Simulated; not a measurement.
# CdH: levels of theory

The task, for CdH: compare levels of theory; the runs are relaxing the atoms, batch in weak fields and harmonic vibrations.

Method: unrestricted Hartree-Fock, Gaussian basis aug-cc-pVTZ-PP-on-Cd, aug-cc-pVTZ, and further levels as typed in the inputs.

## 1. The system as given

Bond lengths: Cd1–H2 1.760 Å.

Structure file:

```xyz
2

Cd    0.0000    0.0000   -0.8800
H     0.0000    0.0000    0.8800
```

## 2. Relaxing the atoms: CdH

Contents of input.yaml:

```yaml
relax:
  f_tol: 0.001
  max_steps: 200
crystal:
  periodic: [false, false, false]
  atoms:
    - { symbol: Cd, position_ang: [0.0, 0.0, -0.88] }
    - { symbol: H, position_ang: [0.0, 0.0, 0.88] }
magnetization:
  spin_polarized: true
  initial_magnetization: 1
basis:
  gaussian: { orbitals: aug-cc-pVTZ-PP-on-Cd_aug-cc-pVTZ.json }
hamiltonian:
  xc: hf
```

Run with:

```console
dft run input.yaml --threads 4 --pin off --max-ram 6144MiB --backend cpu --events-out ev --progress --plain --runs-dir out
```

The program printed, shortened:

```text
Warning: RAYON_NUM_THREADS=4 ignored (pool sized by the plan → 4); use --threads N
[...]
Functional definition: HF
[...]
698 factors; their error is unknown
[...]
mean field -4554.17480158 eV, -167.3628370275 hartree, gradient 2.4e-5 eV, S^2 0.772310; 0 other end points of the search recorded, 0 dependent functions left out
[...]
reference -4554.17480158 eV, -167.3628370275 hartree; 11, 10 occupied and 100, 101 virtual orbitals, 698 factors
relax step   1: F+E_penalty+E_count = -4554.17480158 eV  Δ(F+E_penalty+E_count) = +0.000e0 eV  max|allowed force component| = 1.803e-1 eV/Å  Δτ_max = 0.0000 Å  (49 SCF iters, accepted)
[...]
relax step   2: F+E_penalty+E_count = -4554.17656038 eV  Δ(F+E_penalty+E_count) = -1.759e-3 eV  max|allowed force component| = 3.980e-2 eV/Å  Δτ_max = 0.0129 Å  (39 SCF iters, accepted)
[...]
relax step   3: F+E_penalty+E_count = -4554.17665830 eV  Δ(F+E_penalty+E_count) = -9.793e-5 eV  max|allowed force component| = 6.743e-4 eV/Å  Δτ_max = 0.0025 Å  (39 SCF iters, accepted)
698 factors; their error is unknown
[...]
mean field -4554.17665830 eV, -167.3629052609 hartree, gradient 2.1e-5 eV, S^2 0.774046; 1 other end points of the search recorded, 0 dependent functions left out
[...]
reference -4554.17665830 eV, -167.3629052609 hartree; 11, 10 occupied and 100, 101 virtual orbitals, 698 factors
Total energy: -4554.17665830 eV, -167.3629052609 hartree
Atom 0 at    -0.000000    -0.000000    -0.890422 Å, force    -0.000000     0.000000    -0.000674 eV/Å
Atom 1 at     0.000000     0.000000     0.890422 Å, force     0.000000    -0.000000     0.000674 eV/Å
Dipole moment:     0.000000     0.000000    -0.202159 e Å
```

It took 2 s on 4 threads of Arm Neoverse V1, shared host; peak memory 0.16 GiB.

Step by step:

```
step  energy from step 1 (eV)  largest force component (eV/Å)
   1                   0.0000                          0.1803
   2                  -0.0018                          0.0398
   3                  -0.0019                          0.0007
```

Step 1 is the start.

Before: Bond lengths: Cd1–H2 1.760 Å.

After: Bond lengths: Cd1–H2 1.781 Å.

## 3. Batch in weak fields

It takes final geometries of earlier steps.

Contents of input.yaml:

```yaml
magnetization:
  spin_polarized: true
  initial_magnetization: 1
hamiltonian:
  xc: hf
batch:
  members: [f0p.yaml, f0m.yaml, f1p.yaml, f1m.yaml, f2p.yaml, f2m.yaml]
output:
  forces: true
# f0m.yaml, one of 6 members:
crystal:
  periodic: [false, false, false]
  atoms:
    - { symbol: Cd, position_ang: [0.0, 0.0, -0.89042178] }
    - { symbol: H, position_ang: [0.0, 0.0, 0.89042178] }
basis:
  gaussian:
    orbitals: aug-cc-pVTZ-PP-on-Cd_aug-cc-pVTZ.json
    point_charges:
      - { charge: 2.500062, position_ang: [60.0, 0.0, 0.0] }
      - { charge: -2.500062, position_ang: [-60.0, 0.0, 0.0] }
```

The program printed, shortened:

```text
Warning: RAYON_NUM_THREADS=4 ignored (pool sized by the plan → 4); use --threads N
[...]
Functional definition: HF
[...]
Member 3: Total energy: -4554.17677081 eV, -167.3629093954 hartree
Member 3: Atom 0 at     0.000000     0.000000    -0.890422 Å, force    -0.000000    -0.002287    -0.000674 eV/Å
Member 3: Atom 1 at     0.000000     0.000000     0.890422 Å, force     0.000000     0.002277     0.000675 eV/Å
Member 3: Dipole moment:    -0.000000    -0.011261    -0.202155 e Å
[...]
Member 5: Atom 1 at     0.000000     0.000000     0.890422 Å, force     0.000000     0.000000     0.011779 eV/Å
Member 5: Dipole moment:     0.000000     0.000000    -0.213713 e Å
Member 4: Total energy: -4554.17274469 eV, -167.3627614383 hartree
Member 4: Atom 0 at     0.000000     0.000000    -0.890422 Å, force    -0.000000     0.000000     0.010233 eV/Å
Member 4: Atom 1 at     0.000000     0.000000     0.890422 Å, force     0.000000    -0.000000    -0.010253 eV/Å
Member 4: Dipole moment:     0.000000     0.000000    -0.190562 e Å
```

Wall time 2.4 s (4 threads of Arm Neoverse V1, shared host); peak memory 0.42 GiB.

## 4. Harmonic vibrations

It takes the final geometry of step 3.

Contents of input.yaml:

```yaml
crystal:
  periodic: [false, false, false]
  atoms:
    - { symbol: Cd, position_ang: [0.0, 0.0, -0.89042178] }
    - { symbol: H, position_ang: [0.0, 0.0, 0.89042178] }
magnetization:
  spin_polarized: true
  initial_magnetization: 1
basis:
  gaussian: { orbitals: aug-cc-pVTZ-PP-on-Cd_aug-cc-pVTZ.json }
hamiltonian:
  xc: hf
phonons: {}
```

Run with:

```console
dft run input.yaml --threads 4 --pin off --max-ram 6144MiB --backend cpu --events-out ev --progress --plain --runs-dir out
```

The program printed, shortened:

```text
Warning: RAYON_NUM_THREADS=4 ignored (pool sized by the plan → 4); use --threads N
[...]
Functional definition: HF
[...]
698 factors; their error is unknown
[...]
mean field -4554.17665830 eV, -167.3629052609 hartree, gradient 2.6e-5 eV, S^2 0.774046; 0 other end points of the search recorded, 0 dependent functions left out
[...]
reference -4554.17665830 eV, -167.3629052609 hartree; 11, 10 occupied and 100, 101 virtual orbitals, 698 factors
[...]
reference -4554.17663085 eV, -167.3629042521 hartree; 11, 10 occupied and 100, 101 virtual orbitals, 698 factors
Total energy: -4554.17665830 eV, -167.3629052609 hartree
Atom 0 at     0.000000     0.000000    -0.890422 Å, force     0.000000    -0.000000    -0.000675 eV/Å
Atom 1 at     0.000000     0.000000     0.890422 Å, force    -0.000000     0.000000     0.000675 eV/Å
Dipole moment:    -0.000000     0.000000    -0.202159 e Å
Vibrations: 1495.08 cm⁻¹, zero-point energy 0.092683 eV
```

Run time: 4.1 s. Hardware: 4 threads of Arm Neoverse V1, shared host; peak memory 0.16 GiB.

Harmonic frequencies from the force constants, with rigid motions projected out (i: imaginary):

```tsv
mode	cm⁻¹	IR (km/mol)
1	1495	296.1
```

## 5. Relaxing the atoms: unrestricted LDA, Gaussian basis aug-cc-pVTZ-PP-on-Cd, aug-cc-pVTZ

Contents of input.yaml:

```yaml
relax:
  f_tol: 0.001
  max_steps: 200
crystal:
  periodic: [false, false, false]
  atoms:
    - { symbol: Cd, position_ang: [0.0, 0.0, -0.88] }
    - { symbol: H, position_ang: [0.0, 0.0, 0.88] }
magnetization:
  spin_polarized: true
  initial_magnetization: 1
basis:
  gaussian: { orbitals: aug-cc-pVTZ-PP-on-Cd_aug-cc-pVTZ.json }
hamiltonian:
  xc: lda
```

Run with:

```console
dft run input.yaml --threads 4 --pin off --max-ram 6144MiB --backend cpu --events-out ev --progress --plain --runs-dir out
```

The program printed, shortened:

```text
Warning: RAYON_NUM_THREADS=4 ignored (pool sized by the plan → 4); use --threads N
[...]
Functional definition: SPW92
[...]
544 factors; their error is unknown
[...]
mean field -4570.46952633 eV, -167.9616571172 hartree, gradient 1.2e-5 eV, S^2 0.753013; 0 other end points of the search recorded, 0 dependent functions left out
[...]
reference -4570.46956660 eV, -167.9616585968 hartree; 11, 10 occupied and 100, 101 virtual orbitals, 544 factors
[...]
reference -4570.46975337 eV, -167.9616654607 hartree; 11, 10 occupied and 100, 101 virtual orbitals, 544 factors
Total energy: -4570.46975337 eV, -167.9616654607 hartree
Atom 0 at    -0.000000     0.000000    -0.876419 Å, force    -0.000000    -0.000000    -0.000002 eV/Å
Atom 1 at     0.000000    -0.000000     0.876419 Å, force     0.000000     0.000000     0.000002 eV/Å
Dipole moment:    -0.000000     0.000000    -0.094021 e Å
```

Run time: 2.5 s. Hardware: 4 threads of Arm Neoverse V1, shared host; peak memory 0.16 GiB.

Relaxation path:

| step | E - E(step 1) (eV) | largest force component (eV/Å) |
| --- | --- | --- |
| 1 | 0.0000 | 0.0518 |
| 2 | -0.0002 | 0.0019 |
| 3 | -0.0002 | 0.0000 |

Step 1 is the start.

Before: Bond lengths: Cd1–H2 1.760 Å.

After: Bond lengths: Cd1–H2 1.753 Å.

## 6. Batch in weak fields

It takes final geometries of earlier steps.

Contents of input.yaml:

```yaml
magnetization:
  spin_polarized: true
  initial_magnetization: 1
hamiltonian:
  xc: lda
batch:
  members: [f0p.yaml, f0m.yaml, f1p.yaml, f1m.yaml, f2p.yaml, f2m.yaml]
output:
  forces: true
# f0m.yaml, one of 6 members:
crystal:
  periodic: [false, false, false]
  atoms:
    - { symbol: Cd, position_ang: [0.0, 0.0, -0.87641918] }
    - { symbol: H, position_ang: [0.0, 0.0, 0.87641918] }
basis:
  gaussian:
    orbitals: aug-cc-pVTZ-PP-on-Cd_aug-cc-pVTZ.json
    point_charges:
      - { charge: 2.500062, position_ang: [60.0, 0.0, 0.0] }
      - { charge: -2.500062, position_ang: [-60.0, 0.0, 0.0] }
```

The program printed, shortened:

```text
Warning: RAYON_NUM_THREADS=4 ignored (pool sized by the plan → 4); use --threads N
[...]
Functional definition: SPW92
[...]
Member 1: Total energy: -4570.46984165 eV, -167.9616687051 hartree
Member 1: Atom 0 at     0.000000     0.000000    -0.876419 Å, force    -0.001082     0.000000     0.000004 eV/Å
Member 1: Atom 1 at     0.000000     0.000000     0.876419 Å, force     0.001076    -0.000000    -0.000004 eV/Å
Member 1: Dipole moment:    -0.008835    -0.000000    -0.094008 e Å
[...]
Member 4: Atom 1 at     0.000000     0.000000     0.876419 Å, force    -0.000000    -0.000000    -0.007477 eV/Å
Member 4: Dipole moment:    -0.000000    -0.000000    -0.081937 e Å
Member 5: Total energy: -4570.47174729 eV, -167.9617387358 hartree
Member 5: Atom 0 at     0.000000     0.000000    -0.876419 Å, force     0.000000     0.000000    -0.007580 eV/Å
Member 5: Atom 1 at     0.000000     0.000000     0.876419 Å, force    -0.000000    -0.000000     0.007592 eV/Å
Member 5: Dipole moment:    -0.000000    -0.000000    -0.106086 e Å
```

Run time: 3.3 s. Hardware: 4 threads of Arm Neoverse V1, shared host; peak memory 0.43 GiB.

## 7. Harmonic vibrations

It takes the final geometry of step 6.

Contents of input.yaml:

```yaml
crystal:
  periodic: [false, false, false]
  atoms:
    - { symbol: Cd, position_ang: [0.0, 0.0, -0.87641918] }
    - { symbol: H, position_ang: [0.0, 0.0, 0.87641918] }
magnetization:
  spin_polarized: true
  initial_magnetization: 1
basis:
  gaussian: { orbitals: aug-cc-pVTZ-PP-on-Cd_aug-cc-pVTZ.json }
hamiltonian:
  xc: lda
phonons: {}
```

Run with:

```console
dft run input.yaml --threads 4 --pin off --max-ram 6144MiB --backend cpu --events-out ev --progress --plain --runs-dir out
```

The program printed, shortened:

```text
Warning: RAYON_NUM_THREADS=4 ignored (pool sized by the plan → 4); use --threads N
[...]
Functional definition: SPW92
[...]
544 factors; their error is unknown
[...]
mean field -4570.46971310 eV, -167.9616639806 hartree, gradient 1.1e-5 eV, S^2 0.752967; 0 other end points of the search recorded, 0 dependent functions left out
[...]
reference -4570.46975337 eV, -167.9616654607 hartree; 11, 10 occupied and 100, 101 virtual orbitals, 544 factors
[...]
reference -4570.46973024 eV, -167.9616646108 hartree; 11, 10 occupied and 100, 101 virtual orbitals, 544 factors
Total energy: -4570.46975337 eV, -167.9616654607 hartree
Atom 0 at     0.000000     0.000000    -0.876419 Å, force    -0.000000     0.000000    -0.000001 eV/Å
Atom 1 at     0.000000     0.000000     0.876419 Å, force     0.000000    -0.000000     0.000001 eV/Å
Dipole moment:    -0.000000     0.000000    -0.094020 e Å
Vibrations: 1416.41 cm⁻¹, zero-point energy 0.087806 eV
```

It took 4.6 s on 4 threads of Arm Neoverse V1, shared host; peak memory 0.16 GiB.

Harmonic frequencies from the force constants, with rigid motions projected out (i: imaginary):

```tsv
mode	cm⁻¹	IR (km/mol)
1	1416	138.5
```

## 8. Relaxing the atoms: unrestricted PBE, Gaussian basis aug-cc-pVTZ-PP-on-Cd, aug-cc-pVTZ

Contents of input.yaml:

```yaml
relax:
  f_tol: 0.001
  max_steps: 200
crystal:
  periodic: [false, false, false]
  atoms:
    - { symbol: Cd, position_ang: [0.0, 0.0, -0.88] }
    - { symbol: H, position_ang: [0.0, 0.0, 0.88] }
magnetization:
  spin_polarized: true
  initial_magnetization: 1
basis:
  gaussian: { orbitals: aug-cc-pVTZ-PP-on-Cd_aug-cc-pVTZ.json }
hamiltonian:
  xc: pbe
```

Run with:

```console
dft run input.yaml --threads 4 --pin off --max-ram 6144MiB --backend cpu --events-out ev --progress --plain --runs-dir out
```

The program printed, shortened:

```text
Warning: RAYON_NUM_THREADS=4 ignored (pool sized by the plan → 4); use --threads N
[...]
Functional definition: PBE
[...]
544 factors; their error is unknown
[...]
mean field -4578.91557854 eV, -168.2720438110 hartree, gradient 1.1e-5 eV, S^2 0.755006; 0 other end points of the search recorded, 0 dependent functions left out
[...]
reference -4578.91562662 eV, -168.2720455778 hartree; 11, 10 occupied and 100, 101 virtual orbitals, 544 factors
[...]
reference -4578.91708661 eV, -168.2720992314 hartree; 11, 10 occupied and 100, 101 virtual orbitals, 544 factors
Total energy: -4578.91708661 eV, -168.2720992314 hartree
Atom 0 at    -0.000000    -0.000000    -0.890274 Å, force     0.000000    -0.000000    -0.000001 eV/Å
Atom 1 at     0.000000     0.000000     0.890274 Å, force    -0.000000     0.000000     0.000001 eV/Å
Dipole moment:     0.000000    -0.000000    -0.126341 e Å
```

Wall time 3.1 s (4 threads of Arm Neoverse V1, shared host); peak memory 0.17 GiB.

The steps of the relaxation:

```
step  energy from step 1 (eV)  largest force component (eV/Å)
   1                   0.0000                          0.1446
   2                  -0.0015                          0.0010
   3                  -0.0015                          0.0000
```

Step 1 is the start.

Before: Bond lengths: Cd1–H2 1.760 Å.

After: Bond lengths: Cd1–H2 1.781 Å.

## 9. Batch in weak fields

It takes final geometries of earlier steps.

Contents of input.yaml:

```yaml
magnetization:
  spin_polarized: true
  initial_magnetization: 1
hamiltonian:
  xc: pbe
batch:
  members: [f0p.yaml, f0m.yaml, f1p.yaml, f1m.yaml, f2p.yaml, f2m.yaml]
output:
  forces: true
# f0m.yaml, one of 6 members:
crystal:
  periodic: [false, false, false]
  atoms:
    - { symbol: Cd, position_ang: [0.0, 0.0, -0.89027438] }
    - { symbol: H, position_ang: [0.0, 0.0, 0.89027438] }
basis:
  gaussian:
    orbitals: aug-cc-pVTZ-PP-on-Cd_aug-cc-pVTZ.json
    point_charges:
      - { charge: 2.500062, position_ang: [60.0, 0.0, 0.0] }
      - { charge: -2.500062, position_ang: [-60.0, 0.0, 0.0] }
```

The program printed, shortened:

```text
Warning: RAYON_NUM_THREADS=4 ignored (pool sized by the plan → 4); use --threads N
[...]
Functional definition: PBE
[...]
Member 1: Total energy: -4578.91717874 eV, -168.2721026172 hartree
Member 1: Atom 0 at     0.000000     0.000000    -0.890274 Å, force    -0.001429    -0.000000     0.000004 eV/Å
Member 1: Atom 1 at     0.000000     0.000000     0.890274 Å, force     0.001422     0.000000    -0.000004 eV/Å
Member 1: Dipole moment:    -0.009220    -0.000000    -0.126330 e Å
[...]
Member 4: Atom 1 at     0.000000     0.000000     0.890274 Å, force    -0.000000    -0.000000    -0.008131 eV/Å
Member 4: Dipole moment:    -0.000000    -0.000000    -0.113975 e Å
Member 5: Total energy: -4578.91972953 eV, -168.2721963570 hartree
Member 5: Atom 0 at     0.000000     0.000000    -0.890274 Å, force     0.000000     0.000000    -0.008241 eV/Å
Member 5: Atom 1 at     0.000000     0.000000     0.890274 Å, force    -0.000000    -0.000000     0.008254 eV/Å
Member 5: Dipole moment:    -0.000000    -0.000000    -0.138685 e Å
```

Wall time 6.1 s (4 threads of Arm Neoverse V1, shared host); peak memory 0.44 GiB.

## 10. Harmonic vibrations

It takes the final geometry of step 9.

Contents of input.yaml:

```yaml
crystal:
  periodic: [false, false, false]
  atoms:
    - { symbol: Cd, position_ang: [0.0, 0.0, -0.89027438] }
    - { symbol: H, position_ang: [0.0, 0.0, 0.89027438] }
magnetization:
  spin_polarized: true
  initial_magnetization: 1
basis:
  gaussian: { orbitals: aug-cc-pVTZ-PP-on-Cd_aug-cc-pVTZ.json }
hamiltonian:
  xc: pbe
phonons: {}
```

Run with:

```console
dft run input.yaml --threads 4 --pin off --max-ram 6144MiB --backend cpu --events-out ev --progress --plain --runs-dir out
```

The program printed, shortened:

```text
Warning: RAYON_NUM_THREADS=4 ignored (pool sized by the plan → 4); use --threads N
[...]
Functional definition: PBE
[...]
544 factors; their error is unknown
[...]
mean field -4578.91703866 eV, -168.2720974694 hartree, gradient 1.1e-5 eV, S^2 0.755232; 0 other end points of the search recorded, 0 dependent functions left out
[...]
reference -4578.91708661 eV, -168.2720992314 hartree; 11, 10 occupied and 100, 101 virtual orbitals, 544 factors
[...]
reference -4578.91706565 eV, -168.2720984613 hartree; 11, 10 occupied and 100, 101 virtual orbitals, 544 factors
Total energy: -4578.91708661 eV, -168.2720992314 hartree
Atom 0 at     0.000000     0.000000    -0.890274 Å, force     0.000000     0.000000    -0.000001 eV/Å
Atom 1 at     0.000000     0.000000     0.890274 Å, force    -0.000000    -0.000000     0.000001 eV/Å
Dipole moment:     0.000000     0.000000    -0.126341 e Å
Vibrations: 1348.61 cm⁻¹, zero-point energy 0.083603 eV
```

It took 6.2 s on 4 threads of Arm Neoverse V1, shared host; peak memory 0.17 GiB.

Harmonic frequencies from the force constants, with rigid motions projected out (i: imaginary):

```tsv
mode	cm⁻¹	IR (km/mol)
1	1349	163.7
```

## 11. Relaxing the atoms: unrestricted r2SCAN, Gaussian basis aug-cc-pVTZ-PP-on-Cd, aug-cc-pVTZ

Contents of input.yaml:

```yaml
relax:
  f_tol: 0.001
  max_steps: 200
crystal:
  periodic: [false, false, false]
  atoms:
    - { symbol: Cd, position_ang: [0.0, 0.0, -0.88] }
    - { symbol: H, position_ang: [0.0, 0.0, 0.88] }
magnetization:
  spin_polarized: true
  initial_magnetization: 1
basis:
  gaussian: { orbitals: aug-cc-pVTZ-PP-on-Cd_aug-cc-pVTZ.json }
hamiltonian:
  xc: r2scan
```

Run with:

```console
dft run input.yaml --threads 4 --pin off --max-ram 6144MiB --backend cpu --events-out ev --progress --plain --runs-dir out
```

The program printed, shortened:

```text
Warning: RAYON_NUM_THREADS=4 ignored (pool sized by the plan → 4); use --threads N
[...]
Functional definition: r2SCAN
[...]
544 factors; their error is unknown
[...]
mean field -4580.38698434 eV, -168.3261169767 hartree, gradient 1.0e-5 eV, S^2 0.763230; 0 other end points of the search recorded, 0 dependent functions left out
[...]
reference -4580.38700710 eV, -168.3261178131 hartree; 11, 10 occupied and 100, 101 virtual orbitals, 544 factors
[...]
reference -4580.38703110 eV, -168.3261186950 hartree; 11, 10 occupied and 100, 101 virtual orbitals, 544 factors
Total energy: -4580.38703110 eV, -168.3261186950 hartree
Atom 0 at     0.000000    -0.000000    -0.878731 Å, force     0.000000    -0.000000     0.000002 eV/Å
Atom 1 at    -0.000000     0.000000     0.878731 Å, force    -0.000000     0.000000    -0.000002 eV/Å
Dipole moment:    -0.000000     0.000000    -0.134441 e Å
```

Wall time 6.5 s (4 threads of Arm Neoverse V1, shared host); peak memory 0.21 GiB.

The steps of the relaxation:

```csv
step,energy from step 1 (eV),largest force component (eV/Å)
1,0.0000,0.0189
2,0.0000,0.0012
3,0.0000,0.0000
```

Step 1 is the start.

Before: Bond lengths: Cd1–H2 1.760 Å.

After: Bond lengths: Cd1–H2 1.757 Å.

## 12. Batch in weak fields

It takes final geometries of earlier steps.

Contents of input.yaml:

```yaml
magnetization:
  spin_polarized: true
  initial_magnetization: 1
hamiltonian:
  xc: r2scan
batch:
  members: [f0p.yaml, f0m.yaml, f1p.yaml, f1m.yaml, f2p.yaml, f2m.yaml]
output:
  forces: true
# f0m.yaml, one of 6 members:
crystal:
  periodic: [false, false, false]
  atoms:
    - { symbol: Cd, position_ang: [0.0, 0.0, -0.87873111] }
    - { symbol: H, position_ang: [0.0, 0.0, 0.87873111] }
basis:
  gaussian:
    orbitals: aug-cc-pVTZ-PP-on-Cd_aug-cc-pVTZ.json
    point_charges:
      - { charge: 2.500062, position_ang: [60.0, 0.0, 0.0] }
      - { charge: -2.500062, position_ang: [-60.0, 0.0, 0.0] }
```

The program printed, shortened:

```text
Warning: RAYON_NUM_THREADS=4 ignored (pool sized by the plan → 4); use --threads N
[...]
Functional definition: r2SCAN
[...]
Member 1: Total energy: -4580.38712406 eV, -168.3261221112 hartree
Member 1: Atom 0 at     0.000000     0.000000    -0.878731 Å, force    -0.001540     0.000000     0.000003 eV/Å
Member 1: Atom 1 at     0.000000     0.000000     0.878731 Å, force     0.001534    -0.000000    -0.000003 eV/Å
Member 1: Dipole moment:    -0.009302     0.000000    -0.134434 e Å
[...]
Member 5: Atom 1 at     0.000000     0.000000     0.878731 Å, force    -0.000000     0.000000     0.008105 eV/Å
Member 5: Dipole moment:    -0.000000     0.000000    -0.145919 e Å
Member 4: Total energy: -4580.38446556 eV, -168.3260244133 hartree
Member 4: Atom 0 at     0.000000     0.000000    -0.878731 Å, force     0.000000    -0.000000     0.007968 eV/Å
Member 4: Atom 1 at     0.000000     0.000000     0.878731 Å, force    -0.000000     0.000000    -0.007982 eV/Å
Member 4: Dipole moment:    -0.000000     0.000000    -0.122940 e Å
```

Wall time 12 s (4 threads of Arm Neoverse V1, shared host); peak memory 0.61 GiB.

[end of part 1 of 2]
